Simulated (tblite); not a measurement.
## GePbSe₂: one setting at a time in tblite

Simulated with tblite 0.8.0. This is a test of settings. The cell was built from a prototype and was relaxed with r2SCAN in plane waves (unnamed code). It may be hypothetical. All runs are without spin polarisation.

The symmetry is P4/mmm (No. 123, tetragonal); a = 4.195 Å, c = 5.945 Å in the conventional setting, 26.16 Å³ an atom. Around Ge lie 6 Se at 2.97 Å; around Se lie 4 Pb at 2.97 Å and 2 Ge at 2.97 Å; around Pb lie 6 Se at 2.97 Å; around Se lie 4 Ge at 2.97 Å and 2 Pb at 2.97 Å.

The base run uses GFN1-xTB on a cluster of 32 atoms.

```python
import json
from ase import Atoms
from ase.build import make_supercell
from ase.units import Bohr, GPa, Hartree
from tblite.interface import Calculator

atoms = Atoms(['Ge', 'Se', 'Pb', 'Se'],
              cell=[[4.19498066, 0.0, 0.0], [0.0, 4.19498066, 0.0], [0.0, 0.0, 5.94538125]],
              scaled_positions=[[0.0, 0.0, 0.0], [0.0, 0.0, 0.5], [0.5, 0.5, 0.5], [0.5, 0.5, 0.0]],
              pbc=True)
cluster = make_supercell(atoms, [[2, 0, 0], [0, 2, 0], [0, 0, 2]])
calc = Calculator('GFN1-xTB', cluster.numbers, cluster.positions / Bohr, lattice=cluster.cell[:] / Bohr, periodic=cluster.pbc)
calc.set('temperature', 0.02 / Hartree)
calc.set('max-iter', 150)
res = calc.singlepoint()
levels = res.get('orbital-energies') * Hartree
nv = round(res.get('orbital-occupations').sum() / 2)
cells = len(cluster) // len(atoms)
out = {'energy_per_cell': res.get('energy') * Hartree / cells, 'homo': levels[nv - 1], 'lumo': levels[nv],
       'stress': (-res.get('virial') * Hartree / cluster.get_volume() / GPa).tolist(), 'charges': res.get('charges')[:len(atoms)].tolist(), 'electrons': 2 * nv / cells}
json.dump(out, open('results.json', 'w'))
for key, value in out.items():
    print(key, value)
```

Command: `python run.py`. It took 2 s on 1 thread of Arm Neoverse V1 (shared host), peak memory 0.1 GiB.

It converged with a gap of 0.25 eV and a pressure of -7.88 GPa (positive in compression). xTB was fitted to molecules, so gaps, charges and pressures of solids can be far off.

Each further run moved one setting: mixer-damping (damping of the charge mixer); accuracy (scale of the thresholds); temperature (electronic temperature in eV); cluster (size of the cluster in conventional cells). Changes are from the base run, which isn't itself converged in every setting; energies of another Hamiltonian, functional, basis or charge aren't compared, and those at a high electronic temperature are mostly its entropy term.

```
                          setting  how it ended  gap change (eV)  energy change (meV/atom)  pressure change (GPa)  time (s)
              mixer-damping = 0.7     converged             0.00                       0.0                   0.00         2
                  accuracy = 0.01     converged             0.00                       0.0                   0.00       2.1
              temperature = 0.001     converged             0.00                       0.0                   0.00         2
cluster = 1x1x1 (poor on purpose)     converged             5.03                   -1580.8                  -7.81       0.8
                  cluster = 3x3x3     converged             1.24                    -582.0                  -1.84       8.2
```

mixer-damping = 0.7 changes nothing that matters here. accuracy = 0.01 changes nothing that matters here. temperature = 0.001 changes nothing that matters here.

Spin-orbit coupling is left out; in compounds of Pb, Bi, Tl or Hg it can lower a gap by up to about 1 eV, split its edges or invert the bands.
